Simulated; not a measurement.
# TiNb: a trial structure relaxed, part 3 of 3

The task: take a trial cell of TiNb to zero force and stress.

DFT PBE, scalar-relativistic, plane waves, PAW.

## (5) Spin check on a coarse mesh

File input.yaml:

```yaml
crystal:
  lattice:
    - [3.572683388, 0.0, 0.0]
    - [0.0, 3.572683388, 0.0]
    - [0.0, 0.0, 23.8]
  atoms:
    - { symbol: Ti, position: [0.5, 0.5, 0.2941176471], spin: 1.0 }
    - { symbol: Nb, position: [0.0, 0.0, 0.2941176471], spin: 1.0 }
  periodic: [true, true, false]
basis:
  ecutwfc: 420
kpoints:
  mp_grid: { grid: [6, 6, 1] }
hamiltonian:
  xc: pbe
scf:
  occupations: { method: gaussian, width: 0.1 }
  lower_state_search: "off"
output:
  forces: true
  stress: true
  eigenvalues: true
  populations: true
magnetization:
  spin_polarized: true
```

The run is started by

```bash
$ dft run input.yaml --threads 1 --pin off --max-ram 2048MiB --backend cpu --events-out ev --progress --plain --runs-dir out
```

Output, shortened:

```text
[...]
SCF converged after 18 iterations
Magnetization: -0.0000 μB (12.5000 up, 12.5000 down)
Absolute magnetization: 0.0000 μB (∫|ρ↑−ρ↓|, with the PAW one-centre terms)
Spin contamination: 0.0000 ħ² per cell (⟨S²⟩ above its minimum at these occupations)
Per-site moments (μB) at R_I (Å): [(2.496454417037104e-6, 1.0420858184085233), (-2.3653925692782362e-6, 1.0420858184085233)]
Free energy (F): -7047.522308 eV
[...]
  P = ½ c Tr σ = -0.0578 N/m
--- Band table (eV; the first three rows and the last of 20) ---
  k-point 0 ↑: bands = ["-61.0361", "-58.9353", "-37.4764", "-37.4764", "-37.4401", "-35.1868", "-34.7997", "-34.7997", "-8.5337", "-7.9923", "-6.6563", "-5.3958", "-4.6662", "-4.6662", "-4.1574", "-1.6345", "-0.9810", "-0.9810"]
[...]
--- Löwdin populations: 2 sites ---
  site symbol       q [e]    m [muB]
     0     Ti     11.5732     0.0000
     1     Nb     13.2984    -0.0000
  spilling = 0.005135 (of n_electrons = 25.000000)
```

Wall time 12 s (1 thread of Arm Neoverse V2, shared host); peak memory 0.51 GiB.

Per atom:

```tsv
atom	Löwdin electrons
Ti1	11.57
Nb2	13.30
```

The same cell is solved with trial moments on Nb and Ti. The largest site moment that stays is 0.00 μB and the cell's total 0.00 μB. The workflow keeps spin only above 0.25 μB on a site, so the next run goes without spin.

## (6) Final relaxation

The end of the coarse run is the new start.

File input.yaml:

```yaml
crystal:
  lattice:
    - [3.572683388, 0.0, 0.0]
    - [0.0, 3.572683388, 0.0]
    - [0.0, 0.0, 23.8]
  atoms:
    - { symbol: Ti, position: [0.5, 0.5, 0.2941176471] }
    - { symbol: Nb, position: [0.0, 0.0, 0.2941176471] }
  periodic: [true, true, false]
basis:
  ecutwfc: 420
kpoints:
  mp_grid: { grid: [16, 16, 1] }
hamiltonian:
  xc: pbe
scf:
  occupations: { method: gaussian, width: 0.1 }
output:
  forces: true
  stress: true
  eigenvalues: true
  write_density: true
  write_potential: true
  elf: true
  volumetric_format: npy
relax:
  adjacent_minimum: "off"
  f_tol: 0.01
  max_steps: 80
  cell: { stress_2d_tol: 0.02 }
```

The run is started by

```bash
$ dft run input.yaml --threads 1 --pin off --max-ram 2048MiB --backend cpu --events-out ev --progress --plain --runs-dir out
```

Output, shortened:

```text
Warning: RAYON_NUM_THREADS=1 ignored (pool sized by the plan → 1); use --threads N
[...]
Pseudopotentials: kind: paw
Pseudopotential: Ti, paw, valence charge 12, recommended cutoff 420 eV (normal), Ti.paw
Pseudopotential: Nb, paw, valence charge 13, recommended cutoff 420 eV (normal), Nb.paw
Functional definition: PBE
[...]
Crystal: 2 atoms, lattice volume = 303.785 Å³
[...]
--- Relaxed structure (2 steps of the walk, 2 accepted, 1 SCFs on fresh bases) ---
  F+E_penalty+E_count = -7047.49353843 eV   max|allowed force component| = 2.130e-29 eV/Å   (the final SCF, on the basis selected at the relaxed cell)
  cell:  # Å, volume = 304.1478 Å³
    - [3.5748171188866067, 0.0, 0.0]
    - [0.0, 3.5748171188866067, 0.0]
    - [0.0, 0.0, 23.8]
  atoms:
    - { symbol: Ti, position: [0.5, 0.5, 0.2941176471] }
    - { symbol: Nb, position: [2.3689642788801383e-37, 0.0, 0.2941176471] }
```

It took 43 s on 1 thread of Arm Neoverse V2, shared host; peak memory 0.58 GiB.

Step by step:

```tsv
step	energy from step 1 (eV/cell)	largest force component (eV/Å)	area (Å²)
1	0.0000	0.0000	12.764
2	0.0000	0.0000	12.779
3	0.0000	0.0000	12.779
```

Step 1 is the start. The plane-wave basis is chosen anew at step 3, where the geometry repeats and the energy can jump.

```tsv
	before	after
a (Å)	3.573	3.575
b (Å)	3.573	3.575
γ (°)	90.0	90.0
area (Å²/atom)	6.38	6.39
thickness between outermost nuclei (Å)	0.00	0.00
shortest distance (Å)	2.526	2.528
layer group	p4/mmm (No. 61)	p4/mmm (No. 61)
```

Density in a lattice plane of the grid's cell (edges 3.57 and 3.57 Å, at 0.294 of the third edge), which holds Ti and Nb.

Ten even steps from ' ' (0.22 e/Å³) to '@' (10.32 e/Å³):
```
========::..                          ..::======
======--::..                          ..::--====
----::::..                              ..::::--
::......                                  ......
                                                
                    ..........                  
                ..::----==----::..              
                ..--++**##**++--..              
              ..::++##%%@@%%##++::..            
              ..--**%%@@@@@@%%**--..            
              ..::++##%%@@%%##++::..            
                ..--++**##**++--..              
                ..::----==----::..              
                    ..........                  
                                                
::......                                  ......
----::::..                              ..::::--
======--::..                          ..::--====
========::..                          ..::======
========--..                          ..--======
```
Columns run along the first of these edges and rows up along the second, over one cell in 24 and 20 even steps from the bottom left corner. Atoms in the plane (fractional): Ti at (0.50, 0.50), Nb at (0.00, 0.00).

ELF in the same plane.

Values, 12 rows by 12 columns:
```
0.45 0.65 0.71 0.38 0.23 0.36 0.44 0.36 0.23 0.38 0.71 0.65
0.71 0.71 0.57 0.31 0.25 0.23 0.20 0.23 0.25 0.31 0.57 0.71
0.41 0.38 0.31 0.25 0.22 0.24 0.25 0.24 0.22 0.25 0.31 0.38
0.20 0.23 0.25 0.22 0.38 0.56 0.58 0.56 0.38 0.22 0.25 0.23
0.40 0.36 0.23 0.24 0.56 0.49 0.26 0.49 0.56 0.24 0.23 0.36
0.54 0.44 0.20 0.25 0.58 0.26 0.00 0.26 0.58 0.25 0.20 0.44
0.40 0.36 0.23 0.24 0.56 0.49 0.26 0.49 0.56 0.24 0.23 0.36
0.20 0.23 0.25 0.22 0.38 0.56 0.58 0.56 0.38 0.22 0.25 0.23
0.41 0.38 0.31 0.25 0.22 0.24 0.25 0.24 0.22 0.25 0.31 0.38
0.71 0.71 0.57 0.31 0.25 0.23 0.20 0.23 0.25 0.31 0.57 0.71
0.45 0.65 0.71 0.38 0.23 0.36 0.44 0.36 0.23 0.38 0.71 0.65
0.06 0.45 0.71 0.41 0.20 0.40 0.54 0.40 0.20 0.41 0.71 0.45
```
Columns run along the first of these edges and rows up along the second, over one cell in 12 and 12 even steps from the bottom left corner. Atoms in the plane (fractional): Ti at (0.50, 0.50), Nb at (0.00, 0.00).

Both are smooth fields of the valence electrons: close to the nuclei they are not physical.

The highest ELF values outside the cores: 0.66 between the atoms, 2.0 Å from Ti.

## (7) Results

This closing draws on all 3 parts. Changes of volume or cell count from the first structure of part 1.

| quantity | value |
| --- | --- |
| symmetry at the end (tolerance 0.05 Å) | layer group p4/mmm (No. 61) |
| relaxed cell | a = 3.575 Å, b = 3.575 Å, γ = 90.0° |
| area | 6.39 Å²/atom |
| thickness between outermost nuclei | 0.00 Å |
| energy over the elements | +2.23 eV/atom |
| gap on the mesh | none (metal) |

**Reading.** The layer group p4/mmm (No. 61) is kept, and the area per atom shrinks by 53.2 % from the first guess. With a positive formation energy it can't be a ground state. No finished test with a distortion of lower symmetry is shown, so the end may be a saddle point. Other magnetic orders were not searched. The last relaxation has no spin, and with this many d or unpaired electrons a magnetic state may lie lower.
